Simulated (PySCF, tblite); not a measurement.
**C₂H₈Cl₄O₂Sn, a solvent cluster: infrared bands, NMR shifts and interaction energy**

Wanted: the infrared bands, NMR shifts and interaction energy for `[Cl][Sn]([Cl])([Cl])[Cl]` with 2 × `CO`.

Computed with tblite 0.8.0 and PySCF 2.14.0; each step states its level. No surroundings beyond the atoms listed, unless a continuum is named. Atoms count from 0, parts from 1.

1 further run of the same task is left out (for a known fault of the program).

## 1. Starting point

17 atoms, charge 0, multiplicity 1; geometry: rigid parts in contact. Parts: 1 = atoms 0–4, `[Cl][Sn]([Cl])([Cl])[Cl]`, charge 0; 2 = atoms 5–10, `CO`, charge 0; 3 = atoms 11–16, `CO`, charge 0.

## 2. Docking the parts with GFN2-xTB

What the job is given:

```
{"job": {"kind": "dock", "xc": "GFN2-xTB", "basis": "xTB"}, "charge": 0, "multiplicity": 1, "parts": [{"atoms": "0-4", "charge": 0, "multiplicity": 1}, {"atoms": "5-10", "charge": 0, "multiplicity": 1}, {"atoms": "11-16", "charge": 0, "multiplicity": 1}]}
Cl     1.223122    -0.151965     1.976486
Sn    -0.027851    -0.017099     0.023118
Cl    -1.679236    -1.594187    -0.387086
Cl    -1.014009     2.077002    -0.104008
Cl     1.439499    -0.244727    -1.760166
C     -0.754199    -2.567412     3.832331
O     -1.248861    -2.357420     2.529012
H     -1.261876    -3.408698     4.320968
H      0.327281    -2.748463     3.815238
H     -0.955303    -1.651614     4.386351
H     -1.131249    -3.171763     2.030604
C     -2.669835    -4.115017    -2.443881
O     -1.354466    -3.981573    -2.923577
H     -2.875765    -3.416411    -1.625390
H     -3.408530    -3.961180    -3.238234
H     -2.761393    -5.133166    -2.069975
H     -1.233420    -3.089080    -3.264081
```

With the program's defaults for keys left out, this is: GFN2-xTB search for minima from random contacts, gas phase.

Launch:

```console
> OMP_NUM_THREADS=1 python cluster_run.py task.json out
```

One launch serves the whole session: the jobs run in the order shown.

Standard output:

```text
step      E/eV     max force
  0   -1004.67654    0.121
  1   -1004.67742    0.078
  2   -1004.67874    0.067
  3   -1004.67917    0.066
  4   -1004.68015    0.095
  5   -1004.68086    0.084
  6   -1004.68190    0.102
  7   -1004.68302    0.111
  8   -1004.68424    0.090
  9   -1004.68523    0.108
 10   -1004.68597    0.080
 11   -1004.68649    0.062
 12   -1004.68688    0.046
 13   -1004.68725    0.056
 14   -1004.68772    0.062
 15   -1004.68837    0.081
 16   -1004.68913    0.091
 17   -1004.68987    0.072
 18   -1004.69062    0.093
 19   -1004.69158    0.120
 20   -1004.69293    0.126
 21   -1004.69428    0.101
 22   -1004.69518    0.075
 23   -1004.69590    0.073
 24   -1004.69659    0.081
 25   -1004.69729    0.081
 26   -1004.69805    0.067
 27   -1004.69861    0.054
 28   -1004.69901    0.053
 29   -1004.69940    0.053
 30   -1004.69999    0.073
 31   -1004.70095    0.083
 32   -1004.70228    0.103
 33   -1004.70369    0.112
 34   -1004.70482    0.076
 35   -1004.70537    0.082
 36   -1004.70577    0.058
 37   -1004.70607    0.041
 38   -1004.70641    0.033
 39   -1004.70663    0.044
 40   -1004.70706    0.055
 41   -1004.70763    0.052
 42   -1004.70844    0.061
 43   -1004.70932    0.078
 44   -1004.71030    0.088
 45   -1004.71113    0.081
 46   -1004.71191    0.074
 47   -1004.71251    0.050
 48   -1004.71302    0.041
 49   -1004.71323    0.037
 50   -1004.71351    0.044
 51   -1004.71375    0.039
 52   -1004.71403    0.031
 53   -1004.71431    0.040
 54   -1004.71459    0.044
 55   -1004.71489    0.041
 56   -1004.71517    0.077
 57   -1004.71552    0.046
 58   -1004.71580    0.026
 59   -1004.71597    0.024
 60   -1004.71607    0.027
 61   -1004.71624    0.025
 62   -1004.71646    0.033
 63   -1004.71671    0.032
 64   -1004.71691    0.042
 65   -1004.71706    0.040
 66   -1004.71733    0.059
 67   -1004.71764    0.051
 68   -1004.71812    0.057
 69   -1004.71879    0.080
 70   -1004.71968    0.088
 71   -1004.72058    0.085
 72   -1004.72169    0.081
 73   -1004.72202    0.091
 74   -1004.72270    0.065
 75   -1004.72300    0.038
 76   -1004.72340    0.031
 77   -1004.72359    0.034
 78   -1004.72392    0.038
 79   -1004.72431    0.045
 80   -1004.72478    0.054
 81   -1004.72518    0.060
 82   -1004.72564    0.072
 83   -1004.72601    0.050
 84   -1004.72633    0.038
 85   -1004.72650    0.036
 86   -1004.72679    0.047
 87   -1004.72708    0.030
 88   -1004.72734    0.027
 89   -1004.72750    0.025
 90   -1004.72761    0.027
 91   -1004.72774    0.032
 92   -1004.72798    0.042
 93   -1004.72844    0.069
 94   -1004.72925    0.099
 95   -1004.73045    0.122
 96   -1004.73213    0.122
 97   -1004.73441    0.106
 98   -1004.73694    0.100
 99   -1004.73876    0.137
100   -1004.73342    0.434
101   -1004.74132    0.088
102   -1004.74230    0.075
103   -1004.74449    0.124
104   -1004.74559    0.106
105   -1004.74740    0.146
106   -1004.74970    0.100
107   -1004.75047    0.206
108   -1004.75163    0.094
109   -1004.75290    0.072
110   -1004.75391    0.068
111   -1004.75472    0.073
112   -1004.75521    0.075
113   -1004.75575    0.057
114   -1004.75669    0.049
115   -1004.75759    0.070
116   -1004.75881    0.061
117   -1004.75960    0.106
118   -1004.76054    0.112
119   -1004.76182    0.073
120   -1004.76359    0.108
121   -1004.76476    0.118
122   -1004.76690    0.111
123   -1004.76908    0.112
124   -1004.77208    0.141
125   -1004.77607    0.188
126   -1004.78049    0.165
127   -1004.78223    0.293
128   -1004.78735    0.132
129   -1004.79030    0.140
130   -1004.79275    0.182
131   -1004.79499    0.187
132   -1004.79781    0.184
133   -1004.80421    0.216
134   -1004.81115    0.192
135   -1004.81716    0.420
136   -1004.83107    0.367
137   -1004.84155    0.457
138   -1004.84931    0.486
139   -1004.85386    0.637
140   -1004.86974    0.214
141   -1004.87472    0.205
142   -1004.88127    0.192
143   -1004.88973    0.277
144   -1004.89174    0.465
145   -1004.90040    0.190
146   -1004.90526    0.157
147   -1004.91041    0.287
148   -1004.91298    0.209
149   -1004.91577    0.158
150   -1004.91790    0.095
151   -1004.92032    0.081
152   -1004.92236    0.102
153   -1004.92380    0.098
154   -1004.92506    0.075
155   -1004.92614    0.077
156   -1004.92718    0.070
157   -1004.92798    0.064
158   -1004.92865    0.063
159   -1004.92926    0.054
160   -1004.92978    0.060
161   -1004.93018    0.042
162   -1004.93063    0.050
163   -1004.93142    0.065
164   -1004.93292    0.097
165   -1004.93566    0.132
166   -1004.93938    0.139
167   -1004.94215    0.113
168   -1004.94414    0.125
169   -1004.94649    0.138
170   -1004.94855    0.132
171   -1004.95128    0.138
172   -1004.95458    0.170
173   -1004.95801    0.220
174   -1004.96164    0.175
175   -1004.96508    0.235
176   -1004.96924    0.201
177   -1004.97289    0.270
178   -1004.97740    0.374
179   -1004.98298    0.198
180   -1004.98486    0.637
181   -1004.99752    0.275
182   -1005.00115    0.272
183   -1005.00670    0.226
184   -1005.01143    0.251
185   -1005.01713    0.333
186   -1005.02375    0.163
187   -1005.02620    0.190
188   -1005.03061    0.194
189   -1005.03433    0.158
190   -1005.03774    0.171
191   -1005.04095    0.140
192   -1005.04340    0.121
193   -1005.04485    0.116
194   -1005.04712    0.144
195   -1005.05006    0.160
196   -1005.05375    0.212
197   -1005.05838    0.189
198   -1005.06193    0.160
199   -1005.06505    0.137
200   -1005.06595    0.170
201   -1005.06595    0.170
202   -1005.08198    0.107
203   -1005.09196    0.213
204   -1005.10115    0.212
205   -1005.10630    0.264
206   -1005.10910    0.275
207   -1005.11426    0.115
208   -1005.11733    0.177
209   -1005.11955    0.315
210   -1005.12048    0.241
211   -1005.12462    0.172
212   -1005.12209    0.376
213   -1005.12714    0.202
214   -1005.12577    0.205
215   -1005.12409    0.203
216   -1005.12929    0.188
217   -1005.13011    0.218
218   -1005.13180    0.089
219   -1005.13246    0.106
220   -1005.13325    0.121
221   -1005.13413    0.093
222   -1005.13504    0.051
223   -1005.13598    0.071
224   -1005.13653    0.110
225   -1005.13589    0.145
226   -1005.13745    0.060
227   -1005.13756    0.054
228   -1005.13773    0.046
229   -1005.13788    0.095
230   -1005.13816    0.031
231   -1005.13849    0.055
232   -1005.13888    0.057
233   -1005.13922    0.073
234   -1005.13864    0.174
235   -1005.13926    0.110
236   -1005.13878    0.129
237   -1005.14014    0.047
238   -1005.14035    0.075
239   -1005.14072    0.093
240   -1005.14092    0.125
241   -1005.14180    0.056
242   -1005.14179    0.185
243   -1005.14222    0.081
244   -1005.14247    0.077
245   -1005.14274    0.082
246   -1005.14273    0.178
247   -1005.14368    0.044
248   -1005.14401    0.091
249   -1005.14476    0.090
250   -1005.14578    0.117
251   -1005.14497    0.237
252   -1005.14700    0.082
253   -1005.14717    0.074
254   -1005.14765    0.069
255   -1005.14800    0.043
256   -1005.14828    0.105
257   -1005.14872    0.051
258   -1005.14892    0.042
259   -1005.14903    0.038
260   -1005.14924    0.024
261   -1005.14938    0.021
262   -1005.14954    0.018
263   -1005.14962    0.017
264   -1005.14969    0.023
265   -1005.14977    0.021
266   -1005.14982    0.025
267   -1005.14989    0.015

distinct minima (kcal/mol above the one taken): 0.00 2.07 7.30
by PBE0-D3(BJ)/def2-SVP single points: 0.00 6.34 13.40
binding energy -15.669 kcal/mol
```

Step by step:

```tsv
step	energy from step 0 (eV)	largest force (eV/Å)
0	0.0000	0.1214
11	-0.0100	0.0615
22	-0.0186	0.0751
33	-0.0272	0.1123
44	-0.0338	0.0877
55	-0.0383	0.0402
66	-0.0408	0.0593
77	-0.0470	0.0332
88	-0.0508	0.0267
99	-0.0622	0.1372
110	-0.0774	0.0678
121	-0.0882	0.1183
132	-0.1213	0.1843
143	-0.2132	0.2775
154	-0.2485	0.0756
165	-0.2591	0.1314
176	-0.2927	0.2012
187	-0.3497	0.1898
198	-0.3854	0.1605
209	-0.4430	0.3151
220	-0.4567	0.1207
231	-0.4620	0.0547
242	-0.4652	0.1853
253	-0.4706	0.0748
264	-0.4731	0.0237
267	-0.4733	0.0144
```

Distances of close pairs at the start and the end, largest changes first:

```tsv
bond	before (Å)	after (Å)	change (Å)
Sn1–Cl4	2.321	2.340	+0.020
O6–H10	0.962	0.978	+0.016
Cl0–Sn1	2.324	2.335	+0.011
Sn1–Cl2	2.320	2.330	+0.010
C11–O12	1.406	1.413	+0.007
C5–H7	1.097	1.093	-0.004
C5–H8	1.097	1.093	-0.003
Sn1–Cl3	2.318	2.322	+0.003
```

Contacts between the parts in the structure taken on (a selection, picked against the atoms' radii; other short pairs can be missing):

```tsv
atoms	distance (Å)	kind (by distance and angle)	angle (°)
H10···O12	1.79	hydrogen bond	167
Sn1···O6	2.82	tetrel bond	177
H16···Cl0	2.64	hydrogen bond	128
```

Minima and a leading contact of each: 0.00 kcal/mol, H10···O12 1.79 Å (hydrogen bond); 2.07 kcal/mol, Sn1···O6 2.97 Å (tetrel bond); 7.29 kcal/mol, H16···O6 1.89 Å (hydrogen bond).

## 3. Infrared spectrum: GFN2-xTB

What the job is given:

```
{"job": {"kind": "ir", "xc": "GFN2-xTB", "basis": "xTB"}, "charge": 0, "multiplicity": 1, "parts": [{"atoms": "0-4", "charge": 0, "multiplicity": 1}, {"atoms": "5-10", "charge": 0, "multiplicity": 1}, {"atoms": "11-16", "charge": 0, "multiplicity": 1}]}
Cl     0.167713    -1.057240    -1.555080
Sn    -1.123780     0.236945    -0.103395
Cl    -3.281270    -0.604362     0.158527
Cl    -0.046204     0.904369     1.841623
Cl    -1.419406     2.226117    -1.300355
C     -0.984042    -2.596745     2.561120
O     -0.643945    -2.190331     1.255571
H     -1.933207    -3.139539     2.572700
H     -0.199836    -3.228980     2.985794
H     -1.083373    -1.698139     3.166326
H     -0.554266    -2.988493     0.696840
C     -1.728794    -4.343781    -1.221908
O     -0.455226    -4.186102    -0.629982
H     -2.205175    -3.375478    -1.401861
H     -1.661185    -4.893524    -2.163848
H     -2.332407    -4.916479    -0.519986
H      0.102790    -3.679710    -1.233897
```

Method: GFN2-xTB harmonic vibrations, gas phase.

Standard output:

```text
mode    cm-1     km/mol
  1      20.4      0.02
  2      32.2      0.67
  3      39.6      0.97
  4      52.6      0.48
  5      62.8      0.66
  6      69.9      7.69
  7      79.2      7.63
  8      88.1      9.83
  9      91.3     13.12
 10      99.7     12.28
 11     103.7      0.93
 12     109.2      2.81
 13     112.4     17.09
 14     126.3      6.51
 15     139.7      0.23
 16     162.1      2.55
 17     240.6      0.66
 18     257.7      3.03
 19     301.3     39.33
 20     307.2     24.97
 21     315.1     22.70
 22     479.2    347.54
 23     674.2     91.89
 24    1036.1     74.50
 25    1063.8    111.41
 26    1079.8     16.76
 27    1103.9      2.03
 28    1138.2      2.14
 29    1139.4      2.09
 30    1307.2     52.49
 31    1343.7     93.37
 32    1412.6      0.46
 33    1413.6      0.25
 34    1476.1      2.92
 35    1480.4      1.73
 36    1482.3      3.31
 37    1484.1      0.60
 38    2943.9     43.43
 39    2946.1     32.37
 40    2959.6     54.59
 41    2967.5     41.28
 42    3031.5     22.46
 43    3033.1     12.21
 44    3228.4    388.86
 45    3511.4     45.89
```

The strongest bands and the atoms that carry them:

```tsv
cm⁻¹	km/mol	atoms
479	347.5	H16 81 %, O12 10 %
674	91.9	H10 94 %
1036	74.5	H15 34 %, H16 21 %, O12 17 %, C11 14 %
1064	111.4	O6 34 %, C5 33 %, H9 23 %
1344	93.4	H10 69 %
3228	388.9	H10 94 %
```

Strongest bands of the parts alone (cm⁻¹, km/mol): part 1: 321 (23), 321 (23), 321 (23); part 2: 374 (152), 1031 (86), 2918 (68); part 3: 374 (152), 1031 (86), 2918 (68). Tight-binding stretches of bonds to Ge, As and heavier atoms can be hundreds of cm⁻¹ off.

On forming the cluster at 298.15 K and 1 atm (harmonic, kcal/mol): zero-point energy +1.85, all enthalpy terms beyond the electronic energy +2.56, −TΔS +19.34.

## 4. NMR shieldings: PBE0/def2-SVP+pcSseg-1

The job, as its differences from that of step 3:

```diff
@@ -1,2 +1,2 @@
-{"job": {"kind": "ir", "xc": "GFN2-xTB", "basis": "xTB"}, "charge": 0, "multiplicity": 1, "parts": [{"atoms": "0-4", "charge": 0, "multiplicity": 1}, {"atoms": "5-10", "charge": 0, "multiplicity": 1}, {"atoms": "11-16", "charge": 0, "multiplicity": 1}]}
+{"job": {"kind": "nmr", "xc": "PBE0", "basis": {"default": "pcSseg-1", "Sn": "def2-SVP"}}, "charge": 0, "multiplicity": 1, "parts": [{"atoms": "0-4", "charge": 0, "multiplicity": 1}, {"atoms": "5-10", "charge": 0, "multiplicity": 1}, {"atoms": "11-16", "charge": 0, "multiplicity": 1}]}
 Cl     0.167713    -1.057240    -1.555080
```

Level: GIAO PBE0/pcSseg-1 Sn:def2-SVP NMR shielding, scalar relativity only through core potentials, gas phase.

Standard output:

```text
coarse grid: 73792 points
cycle   1  E = -2282.3270465121  dE = -1.903e+01  |g| = 3.213e+00  |ddm| = 8.845e+00
cycle   2  E = -2196.7885375735  dE =  8.554e+01  |g| = 1.169e+01  |ddm| = 2.225e+01
cycle   3  E = -2285.5472694340  dE = -8.876e+01  |g| = 9.694e-01  |ddm| = 2.084e+01
cycle   4  E = -2285.6113893330  dE = -6.412e-02  |g| = 8.697e-01  |ddm| = 1.603e+00
cycle   5  E = -2285.7668226831  dE = -1.554e-01  |g| = 1.493e-01  |ddm| = 7.685e-01
cycle   6  E = -2285.7712264531  dE = -4.404e-03  |g| = 3.810e-02  |ddm| = 1.388e-01
cycle   7  E = -2285.7714883149  dE = -2.619e-04  |g| = 1.434e-02  |ddm| = 4.263e-02
cycle   8  E = -2285.7715313406  dE = -4.303e-05  |g| = 2.137e-03  |ddm| = 1.511e-02
cycle   9  E = -2285.7715323011  dE = -9.605e-07  |g| = 9.460e-04  |ddm| = 2.989e-03
final grid: 148840 points
cycle  10  E = -2285.7714903037  dE = -2.872e-08  |g| = 1.220e-03  |ddm| = 2.836e-03
cycle  11  E = -2285.7714900057  dE =  2.979e-07  |g| = 1.692e-03  |ddm| = 2.974e-03
cycle  12  E = -2285.7714906506  dE = -6.448e-07  |g| = 1.110e-04  |ddm| = 1.665e-03
cycle  13  E = -2285.7714906530  dE = -2.447e-09  |g| = 1.281e-05  |ddm| = 9.849e-05
cycle  14  E = -2285.7714906530  dE = -2.728e-11  |g| = 4.737e-06  |ddm| = 1.323e-05
converged SCF energy = -2285.7714906530

GIAO shielding tensors (ppm)
atom      isotropic    diamagn.    paramagn.     s11        s22        s33       span
  0 Cl     746.521    1152.174    -405.653    549.132    652.486   1037.945    488.813
  1 Sn         nan         nan         nan        nan        nan        nan        nan
  2 Cl     710.455    1148.366    -437.911    490.407    610.060   1030.899    540.492
  3 Cl     727.783    1149.645    -421.861    528.545    617.212   1037.593    509.049
  4 Cl     696.211    1147.907    -451.695    535.797    543.460   1009.376    473.579
  5 C      135.335     238.502    -103.167    104.839    116.133    185.034     80.195
  6 O      300.473     402.762    -102.288    256.453    276.768    368.200    111.747
  7 H       28.172      26.981       1.191     23.494     25.516     35.505     12.011
  8 H       28.122      27.086       1.036     23.331     24.774     36.262     12.931
  9 H       28.040      29.115      -1.075     22.874     27.342     33.906     11.032
 10 H       26.435      35.468      -9.034     10.791     21.988     46.525     35.735
 11 C      134.037     243.267    -109.230    105.850    114.433    181.829     75.979
 12 O      319.611     397.611     -78.000    262.467    310.791    385.575    123.108
 13 H       27.815      31.494      -3.679     22.148     30.244     31.053      8.905
 14 H       27.905      25.620       2.285     23.535     25.324     34.855     11.320
 15 H       28.068      27.171       0.896     24.864     25.470     33.870      9.007
 16 H       30.783      35.949      -5.166     24.027     26.118     42.203     18.176

== part 1 alone, relaxed ==
coarse grid: 33296 points
cycle   1  E = -2052.6973789594  dE = -2.065e+01  |g| = 2.840e+00  |ddm| = 7.325e+00
cycle   2  E = -2051.7344915650  dE =  9.629e-01  |g| = 3.664e+00  |ddm| = 6.704e+00
cycle   3  E = -2054.5794062592  dE = -2.845e+00  |g| = 1.750e-01  |ddm| = 3.008e+00
cycle   4  E = -2054.5882281732  dE = -8.822e-03  |g| = 7.337e-02  |ddm| = 3.725e-01
cycle   5  E = -2054.5899178310  dE = -1.690e-03  |g| = 1.129e-02  |ddm| = 1.072e-01
cycle   6  E = -2054.5899445756  dE = -2.674e-05  |g| = 1.025e-03  |ddm| = 9.264e-03
cycle   7  E = -2054.5899446996  dE = -1.239e-07  |g| = 4.029e-04  |ddm| = 1.423e-03
final grid: 61032 points
cycle   8  E = -2054.5899203216  dE = -1.041e-07  |g| = 5.141e-04  |ddm| = 1.580e-03
cycle   9  E = -2054.5899202549  dE =  6.670e-08  |g| = 7.114e-04  |ddm| = 1.504e-03
cycle  10  E = -2054.5899203913  dE = -1.364e-07  |g| = 1.403e-05  |ddm| = 8.762e-04
cycle  11  E = -2054.5899203914  dE = -4.911e-11  |g| = 4.054e-06  |ddm| = 1.684e-05
converged SCF energy = -2054.5899203914

GIAO shielding tensors (ppm)
atom      isotropic    diamagn.    paramagn.     s11        s22        s33       span
  0 Cl     739.410    1146.812    -407.402    598.482    598.857   1020.891    422.409
  1 Sn         nan         nan         nan        nan        nan        nan        nan
  2 Cl     738.628    1146.813    -408.185    597.308    597.611   1020.965    423.657
  3 Cl     738.710    1146.813    -408.103    597.433    597.788   1020.909    423.476
  4 Cl     738.577    1146.814    -408.237    597.076    597.748   1020.906    423.830

== part 2 alone, relaxed ==
coarse grid: 4656 points
cycle   1  E = -115.4925521155  dE =  7.705e-02  |g| = 5.771e-01  |ddm| = 1.847e+00
cycle   2  E = -115.4432227429  dE =  4.933e-02  |g| = 7.913e-01  |ddm| = 8.376e-01
cycle   3  E = -115.5524493664  dE = -1.092e-01  |g| = 4.171e-02  |ddm| = 5.006e-01
cycle   4  E = -115.5527325793  dE = -2.832e-04  |g| = 1.661e-02  |ddm| = 3.013e-02
cycle   5  E = -115.5527941800  dE = -6.160e-05  |g| = 3.728e-03  |ddm| = 1.238e-02
cycle   6  E = -115.5527971499  dE = -2.970e-06  |g| = 2.016e-04  |ddm| = 2.295e-03
final grid: 43904 points
cycle   7  E = -115.5748128408  dE = -9.761e-06  |g| = 7.451e-03  |ddm| = 1.073e-02
cycle   8  E = -115.5748053950  dE =  7.446e-06  |g| = 9.902e-03  |ddm| = 8.479e-03
cycle   9  E = -115.5748232900  dE = -1.790e-05  |g| = 6.337e-04  |ddm| = 4.909e-03
cycle  10  E = -115.5748233711  dE = -8.108e-08  |g| = 7.113e-05  |ddm| = 4.495e-04
cycle  11  E = -115.5748233722  dE = -1.085e-09  |g| = 8.907e-06  |ddm| = 5.197e-05
cycle  12  E = -115.5748233722  dE = -1.617e-11  |g| = 1.389e-06  |ddm| = 8.682e-06
converged SCF energy = -115.5748233722

GIAO shielding tensors (ppm)
atom      isotropic    diamagn.    paramagn.     s11        s22        s33       span
  0 C      132.497     243.783    -111.287    103.451    111.692    182.347     78.896
  1 O      331.674     386.791     -55.117    284.636    310.214    400.174    115.538
  2 H       27.908      29.277      -1.369     23.985     26.105     33.633      9.648
  3 H       27.908      29.277      -1.369     23.984     26.106     33.633      9.649
  4 H       27.963      28.689      -0.726     24.814     25.915     33.161      8.347
  5 H       32.029      31.542       0.488     22.709     29.238     44.140     21.431
```

It took 2.1 min on 1 thread of Arm Neoverse N1, shared host; peak memory 1.1 GiB.

The references, computed at this level on geometries of the same kind, shield at (ppm): 1H TMS 31.72, 13C TMS 186.9, 17O H2O 336.1, 35Cl HCl 950. Their shielding less the atom's gives the shift. The references are single molecules in the gas phase, so shifts against H2O, NH3, PH3, H3PO4 or CFCl3 are not on the usual liquid scales and can be off by tens of ppm.

```tsv
atoms	environment	σ (ppm)	δ (ppm)
C11	carbon bonded to O, 3 H	134.0	52.9
C5	carbon bonded to O, 3 H	135.3	51.6
H10	hydrogen on an oxygen bonded to C	26.43	5.28
H13	hydrogen on a carbon bonded to O	27.81	3.90
H14	hydrogen on a carbon bonded to O	27.90	3.81
H9	hydrogen on a carbon bonded to O	28.04	3.68
H15	hydrogen on a carbon bonded to O	28.07	3.65
H8	hydrogen on a carbon bonded to O	28.12	3.59
H7	hydrogen on a carbon bonded to O	28.17	3.55
H16	hydrogen on an oxygen bonded to C	30.78	0.93
Cl4	chlorine bonded to Sn	696	254
Cl2	chlorine bonded to Sn	710	239
Cl3	chlorine bonded to Sn	728	222
Cl0	chlorine bonded to Sn	747	203
O6	oxygen bonded to C, H	300.5	35.6
O12	oxygen bonded to C, H	319.6	16.5
```

Atoms past Kr carry core potentials, so their printed shieldings have no meaning and are left out of the table.

The run also stored atomic charges by several schemes (e):

```tsv
atoms	Mulliken	ESP fit
Cl0	-0.32	-0.14
Sn1	1.09	0.37
Cl2	-0.29	-0.10
Cl3	-0.27	-0.08
Cl4	-0.29	-0.15
C5	-0.04	-0.09
O6	-0.54	-0.53
C11	-0.06	0.06
O12	-0.49	-0.61
```

Mayer bond orders: Cl0–Sn1 0.90, Sn1–Cl2 0.95, Sn1–Cl3 0.97, Sn1–Cl4 0.96, C5–O6 0.93, C11–O12 0.91.

With diffuse functions Mulliken charges and Mayer bond orders lose their meaning; the other schemes are steadier.

Against the parts alone, each relaxed by itself:

```tsv
atom	σ alone (ppm)	σ in the cluster	shift on binding (ppm)
Cl4	738.58	696.21	+42.37
O6	331.67	300.47	+31.20
Cl2	738.63	710.46	+28.17
O12	331.67	319.61	+12.06
Cl3	738.71	727.78	+10.93
H10	32.03	26.43	+5.59
H16	32.03	30.78	+1.25
H7	27.91	28.17	-0.26
H8	27.91	28.12	-0.21
```

[end of part 1 of 3]
